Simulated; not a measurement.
# Monolayer Ta2S2N (M2XT2-fcc type, a generated structure): relaxation and tunnelling images, part 2 of 3

Aim: relax monolayer Ta2S2N (M2XT2-fcc type, a generated structure), then simulate its STM images at several biases.

DFT PBE+D3(BJ), scalar-relativistic, plane waves, PAW. The steps go on from the part before.

**4. Relaxing the atoms**

input.yaml reads:

```yaml
crystal:
  lattice:
    - [3.2817071644, 0.0, 0.0]
    - [-1.6408535822, 2.8420417721, 0.0]
    - [0.0, 0.0, 25.4605293876]
  atoms:
    - { symbol: Ta, position: [0.3333333333, 0.6666666667, 0.5447491175] }
    - { symbol: Ta, position: [0.6666666667, 0.3333333333, 0.4552508804] }
    - { symbol: "N", position: [0.0, 0.0, 0.5000000013] }
    - { symbol: S, position: [0.6666666667, 0.3333333333, 0.6072351895] }
    - { symbol: S, position: [0.3333333333, 0.6666666667, 0.3927648105] }
basis:
  ecutwfc: 420.0
  fft_grid_basis: typed
kpoints:
  mp_grid: { grid: [9, 9, 1] }
hamiltonian:
  xc: pbe
  dispersion: d3bj
  pseudopotentials: { kind: paw }
scf:
  occupations: { method: gaussian, width: 0.05 }
output:
  forces: true
  eigenvalues: true
efield:
  axis: 3
  dipole_correction: true
  ramp_width: 0.04
relax:
  adjacent_minimum: "off"
  f_tol: 0.04
  max_steps: 40
```

Run with:

```sh
dft run input.yaml --threads 1 --pin off --max-ram 2211MiB --backend cpu --events-out ev --progress --plain --runs-dir out
```

The program printed:

```text
Warning: RAYON_NUM_THREADS=1 ignored (pool sized by the plan → 1); use --threads N
Engine: dft, aarch64-unknown-linux-gnu
Pseudopotentials: kind: paw
Pseudopotential: Ta, paw, valence charge 13, recommended cutoff 420 eV (normal), Ta.paw
Pseudopotential: N, paw, valence charge 5, recommended cutoff 420 eV (normal), N.paw
Pseudopotential: S, paw, valence charge 6, recommended cutoff 420 eV (normal), S.paw
Functional definition: PBE
  parameter kappa = 0.804
  parameter beta = 0.06672455060314922
  exchange = pbe_x(kappa = kappa, mu = beta*pi^2/3)
  correlation = pbe_c(beta = beta)
Crystal: 5 atoms, lattice volume = 237.464 Å³
Basis set: ecut = 420 eV, 4717 PW (Γ), exchange–correlation on 48×48×360 points (8 copies of the dense FFT grid, shifted against one another)
Bands: 27, of which v1, the nominal top of the filled ones, is band 22 counted from 1 (21 counted from 0)
Symmetry: 6 space group operations
k-points: 12 of 81 (time reversal used)
Non-local potential: Ta, projectors of the file, l = 0: 3, l = 1: 2, l = 2: 2, l = 3: 1
Non-local potential: N, projectors of the file, l = 0: 2, l = 1: 2, l = 2: 1
Non-local potential: S, projectors of the file, l = 0: 2, l = 1: 2, l = 2: 2
PAW form: soft (Blöchl's): semilocal exchange-correlation on the pseudo side does not see the compensation charge
PAW one-centre angular grid: Ta, 590 points (default); XC on 64 Gauss nodes
PAW one-centre angular grid: N, 110 points (default); XC on 64 Gauss nodes
PAW one-centre angular grid: S, 110 points (default); XC on 64 Gauss nodes
Initial density: superposition of atomic densities (neutral atoms: chi_scale 0, normalization atom), corrected by the library's trained network
Initial wavefunctions: pseudopotential atomic-orbital guess
Functional: x = pbe(κ = 0.804, μ = 0.2195149727645171), c = pbe(β = 0.06672455060314922)
SCF iter   1: F=—  HF=-22059.509293 eV  |F-HF|=—  |Δ(HF+E_count)|=         —  Δρ=3.12e-3  dr2=1.07e-1  ethr=1.77e-3  p=-0.000 e·Å  D=-2.87e-9 V/Å  ΔV_dip=0.00 eV  dr2_dipole=1.49e-7  V_vac-E_F(+/−)=5.49/5.49 eV  ⟨swp⟩=9.1  Hψ=1935  notcnv=0
efield: sawtooth ramp at fractional position 0.9800 (placed from the atoms, in the widest stretch of the axis that holds none; the zero of the levels goes with the place), width 0.0400; the density the first Hamiltonian is built on has a dipole p = -0.000 e·Å; the dipole correction subtracts the counter field D = -2.87e-9 V/Å, which shifts the + side's vacuum level by +0.00 eV against the − side's; the planar-averaged density in the ramp window peaks in size at 3.8e-6 e/Å³
preconditioner: auto → LDOS  [insulator: Δε(μ)=0.074 eV  Ē_g=8.707 eV  σ=0.050 eV  W_gap=0.70  n_scr=16 (ndim 8)  ℏωp=12.5 eV  f_vac=0.649  D(μ)=1.94/eV (n_scr^D=8)  ε∞_Penn≈3.1  β→1.0]
SCF iter   2: F=—  HF=-22059.504440 eV  |F-HF|=—  |Δ(HF+E_count)|=   4.85e-3  Δρ=1.78e-3  dr2=3.96e-2  ethr=2.48e-4  p=0.000 e·Å  D=3.66e-5 V/Å  ΔV_dip=-0.00 eV  dr2_dipole=1.79e-7  V_vac-E_F(+/−)=4.79/4.79 eV  ⟨swp⟩=3.4  Hψ=614  notcnv=0  defer=10
SCF iter   3: F=—  HF=-22059.498386 eV  |F-HF|=—  |Δ(HF+E_count)|=   6.05e-3  Δρ=5.21e-4  dr2=2.49e-3  ethr=9.20e-5  p=0.000 e·Å  D=6.57e-6 V/Å  ΔV_dip=-0.00 eV  dr2_dipole=1.14e-8  V_vac-E_F(+/−)=5.07/5.07 eV  ⟨swp⟩=2.2  Hψ=463  notcnv=0  defer=10
SCF iter   4: F=—  HF=-22059.498118 eV  |F-HF|=—  |Δ(HF+E_count)|=   2.69e-4  Δρ=1.28e-4  dr2=4.85e-5  ethr=5.78e-6  p=0.000 e·Å  D=2.46e-6 V/Å  ΔV_dip=-0.00 eV  dr2_dipole=9.82e-10  V_vac-E_F(+/−)=5.01/5.01 eV  ⟨swp⟩=2.2  Hψ=446  notcnv=0  defer=10
iter 5 did not close the SCF: its close was put off for the readings that it lacked (scf_convergence_deferred on its scf_iter line)
SCF iter   5: F=-22059.498149 eV  HF=-22059.498147 eV  |F-HF|=1.05e-6  |Δ(HF+E_count)|=   2.99e-5  Δρ=2.48e-5  dr2=1.07e-6  ethr=1.13e-7  p=-0.000 e·Å  D=-1.29e-6 V/Å  ΔV_dip=0.00 eV  dr2_dipole=4.89e-11  V_vac-E_F(+/−)=5.01/5.01 eV  ⟨swp⟩=3.2  Hψ=707  notcnv=0  defer=10
SCF iter   6: F=-22059.498149 eV  HF=-22059.498149 eV  |F-HF|=1.33e-7  |Δ(HF+E_count)|=   1.22e-6  Δρ=4.82e-6  dr2=4.40e-8  ethr=2.49e-9  p=0.000 e·Å  D=1.06e-6 V/Å  ΔV_dip=-0.00 eV  dr2_dipole=3.38e-11  V_vac-E_F(+/−)=5.01/5.01 eV  ⟨swp⟩=8.8  Hψ=1603  notcnv=0
SCF 1 converged in 6 iterations: F = -22059.498149 eV  dr2 = 4.40e-8
relax step   1: F+E_penalty+E_count = -22059.49814882 eV  Δ(F+E_penalty+E_count) = +0.000e0 eV  max|allowed force component| = 7.227e-2 eV/Å  Δτ_max = 0.0000 Å  (6 SCF iters, dr2 threshold 4.00e-5 eV, accepted)
Initial density: handed on by an earlier stage of this run
Initial wavefunctions: those handed on with the density
iter 1 solved again at ethr=2.56e-6 eV; its pass at ethr=3.10e-3 eV (dr2=1.10e-3 eV) is discarded
SCF iter   1: F=—  HF=-22059.498377 eV  |F-HF|=—  |Δ(HF+E_count)|=         —  Δρ=4.87e-4  dr2=1.09e-3  ethr=2.56e-6  p=0.000 e·Å  D=1.06e-6 V/Å  ΔV_dip=-0.00 eV  dr2_dipole=3.95e-11  V_vac-E_F(+/−)=4.98/4.98 eV  ⟨swp⟩=2.0  Hψ=1058  notcnv=0  defer=10
efield: sawtooth ramp at fractional position 0.9800 (handed on by an earlier solve), width 0.0400; the density the first Hamiltonian is built on has a dipole p = 0.000 e·Å; the dipole correction subtracts the counter field D = 1.06e-6 V/Å, which shifts the + side's vacuum level by -0.00 eV against the − side's; the planar-averaged density in the ramp window peaks in size at 2.7e-6 e/Å³
preconditioner: auto → LDOS  [insulator: Δε(μ)=0.110 eV  Ē_g=8.742 eV  σ=0.050 eV  W_gap=0.86  n_scr=16 (ndim 8)  ℏωp=12.5 eV  f_vac=0.651  D(μ)=1.07/eV (n_scr^D=6)  ε∞_Penn≈3.1  β→1.0]
SCF iter   2: F=—  HF=-22059.498449 eV  |F-HF|=—  |Δ(HF+E_count)|=   7.20e-5  Δρ=3.65e-4  dr2=1.66e-3  ethr=2.53e-6  p=-0.000 e·Å  D=-1.82e-6 V/Å  ΔV_dip=0.00 eV  dr2_dipole=8.11e-11  V_vac-E_F(+/−)=5.03/5.03 eV  ⟨swp⟩=2.3  Hψ=498  notcnv=0  defer=10
SCF iter   3: F=—  HF=-22059.498252 eV  |F-HF|=—  |Δ(HF+E_count)|=   1.96e-4  Δρ=8.23e-5  dr2=6.24e-5  ethr=2.53e-6  p=0.000 e·Å  D=1.10e-7 V/Å  ΔV_dip=-0.00 eV  dr2_dipole=7.38e-13  V_vac-E_F(+/−)=4.99/4.99 eV  ⟨swp⟩=2.2  Hψ=414  notcnv=0  defer=10
SCF iter   4: F=—  HF=-22059.498079 eV  |F-HF|=—  |Δ(HF+E_count)|=   1.73e-4  Δρ=2.18e-5  dr2=1.14e-6  ethr=1.45e-7  p=0.000 e·Å  D=1.38e-7 V/Å  ΔV_dip=-0.00 eV  dr2_dipole=5.78e-13  V_vac-E_F(+/−)=5.00/5.00 eV  ⟨swp⟩=2.4  Hψ=437  notcnv=0  defer=10
SCF iter   5: F=-22059.498079 eV  HF=-22059.498079 eV  |F-HF|=5.78e-8  |Δ(HF+E_count)|=   1.37e-7  Δρ=5.32e-6  dr2=6.93e-8  ethr=2.33e-10  p=-0.000 e·Å  D=-1.74e-7 V/Å  ΔV_dip=0.00 eV  dr2_dipole=5.40e-13  V_vac-E_F(+/−)=5.00/5.00 eV  ⟨swp⟩=10.4  Hψ=2063  notcnv=0
SCF 2 converged in 5 iterations: F = -22059.498079 eV  dr2 = 6.93e-8
relax step   2: F+E_penalty+E_count = -22059.49807945 eV  Δ(F+E_penalty+E_count) = +6.937e-5 eV  max|allowed force component| = 7.393e-2 eV/Å  Δτ_max = 0.0073 Å  (5 SCF iters, rejected (line search))
SCF iter   1: F=—  HF=-22059.498458 eV  |F-HF|=—  |Δ(HF+E_count)|=         —  Δρ=4.91e-4  dr2=1.12e-3  ethr=2.53e-5  p=-0.000 e·Å  D=-1.74e-7 V/Å  ΔV_dip=0.00 eV  dr2_dipole=1.32e-12  V_vac-E_F(+/−)=5.02/5.02 eV  ⟨swp⟩=2.0  Hψ=719  notcnv=0  defer=10
efield: sawtooth ramp at fractional position 0.9800 (handed on by an earlier solve), width 0.0400; the density the first Hamiltonian is built on has a dipole p = -0.000 e·Å; the dipole correction subtracts the counter field D = -1.74e-7 V/Å, which shifts the + side's vacuum level by +0.00 eV against the − side's; the planar-averaged density in the ramp window peaks in size at 2.1e-6 e/Å³
preconditioner: auto → LDOS  [insulator: Δε(μ)=0.080 eV  Ē_g=8.750 eV  σ=0.050 eV  W_gap=0.73  n_scr=16 (ndim 8)  ℏωp=12.5 eV  f_vac=0.652  D(μ)=1.77/eV (n_scr^D=8)  ε∞_Penn≈3.0  β→1.0]
SCF iter   2: F=—  HF=-22059.498345 eV  |F-HF|=—  |Δ(HF+E_count)|=   1.13e-4  Δρ=2.29e-4  dr2=4.15e-4  ethr=2.60e-6  p=0.000 e·Å  D=4.12e-7 V/Å  ΔV_dip=-0.00 eV  dr2_dipole=1.71e-11  V_vac-E_F(+/−)=4.99/4.99 eV  ⟨swp⟩=2.3  Hψ=549  notcnv=0  defer=10
SCF iter   3: F=—  HF=-22059.498296 eV  |F-HF|=—  |Δ(HF+E_count)|=   4.87e-5  Δρ=7.43e-5  dr2=4.95e-5  ethr=9.64e-7  p=-0.000 e·Å  D=-3.34e-7 V/Å  ΔV_dip=0.00 eV  dr2_dipole=2.43e-12  V_vac-E_F(+/−)=5.01/5.01 eV  ⟨swp⟩=2.2  Hψ=457  notcnv=0  defer=10
SCF iter   4: F=—  HF=-22059.498148 eV  |F-HF|=—  |Δ(HF+E_count)|=   1.48e-4  Δρ=1.90e-5  dr2=1.28e-6  ethr=1.15e-7  p=0.000 e·Å  D=1.84e-8 V/Å  ΔV_dip=-0.00 eV  dr2_dipole=5.10e-13  V_vac-E_F(+/−)=5.01/5.01 eV  ⟨swp⟩=2.7  Hψ=452  notcnv=0  defer=10
SCF iter   5: F=-22059.498149 eV  HF=-22059.498149 eV  |F-HF|=7.96e-8  |Δ(HF+E_count)|=   5.62e-7  Δρ=4.34e-6  dr2=6.14e-8  ethr=2.33e-10  p=-0.000 e·Å  D=-1.72e-7 V/Å  ΔV_dip=0.00 eV  dr2_dipole=8.23e-13  V_vac-E_F(+/−)=5.01/5.01 eV  ⟨swp⟩=10.2  Hψ=2026  notcnv=0
SCF 3 converged in 5 iterations: F = -22059.498149 eV  dr2 = 6.14e-8
relax step   3: F+E_penalty+E_count = -22059.49814880 eV  Δ(F+E_penalty+E_count) = +2.163e-8 eV  max|allowed force component| = 7.226e-2 eV/Å  Δτ_max = 0.0000 Å  (5 SCF iters, accepted)
SCF iter   1: F=—  HF=-22059.498410 eV  |F-HF|=—  |Δ(HF+E_count)|=         —  Δρ=4.91e-4  dr2=1.11e-3  ethr=2.59e-5  p=-0.000 e·Å  D=-1.72e-7 V/Å  ΔV_dip=0.00 eV  dr2_dipole=6.99e-13  V_vac-E_F(+/−)=4.98/4.98 eV  ⟨swp⟩=2.0  Hψ=716  notcnv=0  defer=10
efield: sawtooth ramp at fractional position 0.9800 (handed on by an earlier solve), width 0.0400; the density the first Hamiltonian is built on has a dipole p = -0.000 e·Å; the dipole correction subtracts the counter field D = -1.72e-7 V/Å, which shifts the + side's vacuum level by +0.00 eV against the − side's; the planar-averaged density in the ramp window peaks in size at 2.7e-6 e/Å³
SCF iter   2: F=—  HF=-22059.498457 eV  |F-HF|=—  |Δ(HF+E_count)|=   4.62e-5  Δρ=3.71e-4  dr2=1.72e-3  ethr=2.58e-6  p=0.000 e·Å  D=3.07e-7 V/Å  ΔV_dip=-0.00 eV  dr2_dipole=1.21e-12  V_vac-E_F(+/−)=5.03/5.03 eV  ⟨swp⟩=3.1  Hψ=621  notcnv=0  defer=10
SCF iter   3: F=—  HF=-22059.498268 eV  |F-HF|=—  |Δ(HF+E_count)|=   1.89e-4  Δρ=1.06e-4  dr2=1.31e-4  ethr=2.58e-6  p=0.000 e·Å  D=2.88e-8 V/Å  ΔV_dip=-0.00 eV  dr2_dipole=8.18e-14  V_vac-E_F(+/−)=4.99/4.99 eV  ⟨swp⟩=2.1  Hψ=421  notcnv=0  defer=10
SCF iter   4: F=—  HF=-22059.498243 eV  |F-HF|=—  |Δ(HF+E_count)|=   2.47e-5  Δρ=2.30e-5  dr2=2.77e-6  ethr=3.05e-7  p=0.000 e·Å  D=9.90e-9 V/Å  ΔV_dip=-0.00 eV  dr2_dipole=8.01e-15  V_vac-E_F(+/−)=5.00/5.00 eV  ⟨swp⟩=2.2  Hψ=429  notcnv=0  defer=10
SCF iter   5: F=—  HF=-22059.498080 eV  |F-HF|=—  |Δ(HF+E_count)|=   1.62e-4  Δρ=7.42e-6  dr2=1.98e-7  ethr=6.45e-9  p=0.000 e·Å  D=2.45e-8 V/Å  ΔV_dip=-0.00 eV  dr2_dipole=7.64e-16  V_vac-E_F(+/−)=5.00/5.00 eV  ⟨swp⟩=2.4  Hψ=492  notcnv=0  defer=10
SCF iter   6: F=-22059.498080 eV  HF=-22059.498080 eV  |F-HF|=1.81e-8  |Δ(HF+E_count)|=   8.93e-9  Δρ=1.98e-6  dr2=7.52e-9  ethr=2.33e-10  p=0.000 e·Å  D=1.16e-8 V/Å  ΔV_dip=-0.00 eV  dr2_dipole=2.29e-15  V_vac-E_F(+/−)=5.00/5.00 eV  ⟨swp⟩=11.7  Hψ=1743  notcnv=0
SCF 4 converged in 6 iterations: F = -22059.498080 eV  dr2 = 7.52e-9
relax step   4: F+E_penalty+E_count = -22059.49808049 eV  Δ(F+E_penalty+E_count) = +6.831e-5 eV  max|allowed force component| = 7.383e-2 eV/Å  Δτ_max = 0.0073 Å  (6 SCF iters, rejected (line search))
SCF iter   1: F=—  HF=-22059.498611 eV  |F-HF|=—  |Δ(HF+E_count)|=         —  Δρ=2.70e-4  dr2=3.51e-4  ethr=8.09e-6  p=0.000 e·Å  D=1.16e-8 V/Å  ΔV_dip=-0.00 eV  dr2_dipole=3.07e-15  V_vac-E_F(+/−)=5.01/5.01 eV  ⟨swp⟩=2.0  Hψ=678  notcnv=0  defer=9
efield: sawtooth ramp at fractional position 0.9800 (handed on by an earlier solve), width 0.0400; the density the first Hamiltonian is built on has a dipole p = 0.000 e·Å; the dipole correction subtracts the counter field D = 1.16e-8 V/Å, which shifts the + side's vacuum level by -0.00 eV against the − side's; the planar-averaged density in the ramp window peaks in size at 2.4e-6 e/Å³
preconditioner: auto → LDOS  [insulator: Δε(μ)=0.094 eV  Ē_g=8.744 eV  σ=0.050 eV  W_gap=0.80  n_scr=16 (ndim 8)  ℏωp=12.5 eV  f_vac=0.652  D(μ)=1.42/eV (n_scr^D=8)  ε∞_Penn≈3.1  β→1.0]
SCF iter   2: F=—  HF=-22059.498586 eV  |F-HF|=—  |Δ(HF+E_count)|=   2.41e-5  Δρ=1.59e-4  dr2=2.71e-4  ethr=8.16e-7  p=-0.000 e·Å  D=-5.38e-9 V/Å  ΔV_dip=0.00 eV  dr2_dipole=3.61e-13  V_vac-E_F(+/−)=4.99/4.99 eV  ⟨swp⟩=2.9  Hψ=625  notcnv=0  defer=9
SCF iter   3: F=—  HF=-22059.498552 eV  |F-HF|=—  |Δ(HF+E_count)|=   3.44e-5  Δρ=4.02e-5  dr2=1.52e-5  ethr=6.31e-7  p=-0.000 e·Å  D=-8.54e-8 V/Å  ΔV_dip=0.00 eV  dr2_dipole=3.28e-13  V_vac-E_F(+/−)=5.01/5.01 eV  ⟨swp⟩=2.0  Hψ=406  notcnv=0  defer=9
SCF iter   4: F=—  HF=-22059.498404 eV  |F-HF|=—  |Δ(HF+E_count)|=   1.48e-4  Δρ=1.25e-5  dr2=3.73e-7  ethr=3.54e-8  p=0.000 e·Å  D=1.63e-9 V/Å  ΔV_dip=-0.00 eV  dr2_dipole=7.41e-15  V_vac-E_F(+/−)=5.00/5.00 eV  ⟨swp⟩=2.2  Hψ=456  notcnv=0  defer=9
SCF iter   5: F=-22059.498405 eV  HF=-22059.498405 eV  |F-HF|=2.44e-8  |Δ(HF+E_count)|=   9.77e-8  Δρ=3.85e-6  dr2=4.12e-8  ethr=2.33e-10  p=0.000 e·Å  D=4.74e-9 V/Å  ΔV_dip=-0.00 eV  dr2_dipole=5.50e-15  V_vac-E_F(+/−)=5.00/5.00 eV  ⟨swp⟩=11.7  Hψ=1794  notcnv=0
SCF 5 converged in 5 iterations: F = -22059.498405 eV  dr2 = 4.12e-8
relax step   5: F+E_penalty+E_count = -22059.49840458 eV  Δ(F+E_penalty+E_count) = -2.558e-4 eV  max|allowed force component| = 1.633e-3 eV/Å  Δτ_max = 0.0033 Å  (5 SCF iters, accepted)
SCF converged after 5 iterations
Free energy (F): -22059.498405 eV
Harris-Foulkes:  -22059.498405 eV  (|F-HF|=2.44e-8)
Internal energy: -22059.496641 eV  (E = F + TS)
E sigma→0 (E₀):  -22059.497523 eV
Entropy (-TS):   -0.001764 eV (-0.353 meV/atom)
Fermi energy:    1.163095 eV
Dipole field:    D = -0.000000 V/Å  (p = -0.000000 e·Å, saw-weighted, corrected)
Work function:   Φ+ = 5.0025 eV   Φ− = 5.0025 eV
Levels:          The Fermi level and band energies are counted from a zero that moves with the ramp; work functions are not
--- Per-component energies (eV) ---
  E_band       = -835.056736
  E_kinetic    = 1080.752140
  E_local      = -45600.248422  (includes V_loc(G=0)·N_el)
  E_nonlocal   = 131.429759
  E_hartree    = 22235.621242
  E_xc         = -693.649282
  E_vxc        = -662.631368  (∫ρ·V_xc dr)
  E_paw        = -18121.439719  (= ΣΔE_a)
  E_vpaw       = -255.585208  (= ΣTr[D̂ρ^β])
  E_aug_tail   = 0.000388  (compensation charges beyond the density's cutoff)
  E_efield     = 0.000000  (sawtooth field / dipole correction)
  E_vefield    = -0.000000  (∫n·V_field dr)
  E_ewald      = 18909.764240
  E_disp       = -1.726988  (pairwise vdW)
  E_smearing   = -0.001764  (= −TS)
  E_closure    = 0.000000  (closes the sum)
  Σ components = -22059.498405   (vs F -22059.498405, Δ=0.00e0)
--- Forces (eV/Å), atoms counted from 1 ---
  atom   1  Ta    -0.00000000    -0.00000000     0.00007838
  atom   2  Ta    -0.00000000     0.00000000    -0.00007872
  atom   3  N     -0.00000000     0.00000000    -0.00000044
  atom   4  S     -0.00000000     0.00000000     0.00163313
  atom   5  S     -0.00000000    -0.00000000    -0.00163237
  max |Σ_I F_I| component: 2.82e-8 eV/Å
--- Band table (eV; the first three rows and the last of 12) ---
  k-point 0: bands = ["-67.9385", "-67.8879", "-34.7479", "-34.3924", "-34.3924", "-34.2970", "-34.2970", "-34.2056", "-16.2441", "-13.1295", "-12.6687", "-7.1381", "-5.7100", "-5.7100", "-3.6690", "-1.8449", "-1.5581", "-1.5581", "-0.2597", "-0.2597", "-0.0233", "-0.0233", "0.7182", "1.7775", "2.5131", "2.5131", "3.6053"]
  k-point 1: bands = ["-67.9351", "-67.8871", "-34.7370", "-34.4518", "-34.4100", "-34.3311", "-34.2996", "-34.1971", "-16.1105", "-12.9969", "-12.6579", "-6.9100", "-5.9361", "-5.6345", "-3.2784", "-2.7700", "-1.5212", "-1.5174", "-1.1703", "-0.9604", "-0.1880", "0.6648", "1.1071", "2.1839", "2.6005", "2.7562", "3.7216"]
  k-point 2: bands = ["-67.9260", "-67.8857", "-34.7246", "-34.5805", "-34.4510", "-34.3995", "-34.3098", "-34.1962", "-15.8099", "-12.6659", "-12.5341", "-6.4671", "-6.1091", "-5.4909", "-3.7943", "-3.1543", "-2.5031", "-1.7456", "-1.5855", "-1.1723", "-0.9673", "1.2013", "1.5769", "2.3229", "3.1786", "3.5444", "4.0275"]
  k-point 11: bands = ["-67.8931", "-67.8931", "-34.7480", "-34.7037", "-34.7037", "-34.4852", "-34.2876", "-34.2876", "-15.3346", "-11.6652", "-11.6652", "-6.3595", "-6.3595", "-5.1414", "-4.4738", "-3.9305", "-3.2001", "-3.2001", "-2.7773", "-2.7773", "0.9548", "0.9548", "1.6174", "3.6567", "3.6567", "4.0332", "4.6536"]
--- Relaxed structure (5 steps of the walk, 3 accepted, 0 SCFs on fresh bases) ---
  F+E_penalty+E_count = -22059.49840458 eV   max|allowed force component| = 1.633e-3 eV/Å
  atoms:
    - { symbol: Ta, position: [0.3333333333333333, 0.6666666666666666, 0.5448792567910776] }
    - { symbol: Ta, position: [0.6666666666666667, 0.3333333333333333, 0.45512074287585497] }
    - { symbol: N, position: [-1.9967723693421594e-36, -7.906000152738924e-36, 0.5000000012113314] }
    - { symbol: S, position: [0.6666666666666667, 0.3333333333333333, 0.6073551547711118] }
    - { symbol: S, position: [0.3333333333333333, 0.6666666666666666, 0.39264484355062407] }
```

Run time: 40 s. Hardware: 1 thread of Arm Neoverse V1, shared host; peak memory 0.43 GiB.

The steps of the relaxation:

| step | E - E(step 1) (eV/cell) | largest force component (eV/Å) |
| --- | --- | --- |
| 1 | 0.0000 | 0.0723 |
| 2 | 0.0001 | 0.0739 |
| 3 | 0.0000 | 0.0723 |
| 4 | 0.0001 | 0.0738 |
| 5 | -0.0003 | 0.0016 |

Step 1 is the start. Steps 2, 4 were tried and not accepted.

This gives work function 5.00 eV.

(Part 2 of 3 ends here.)
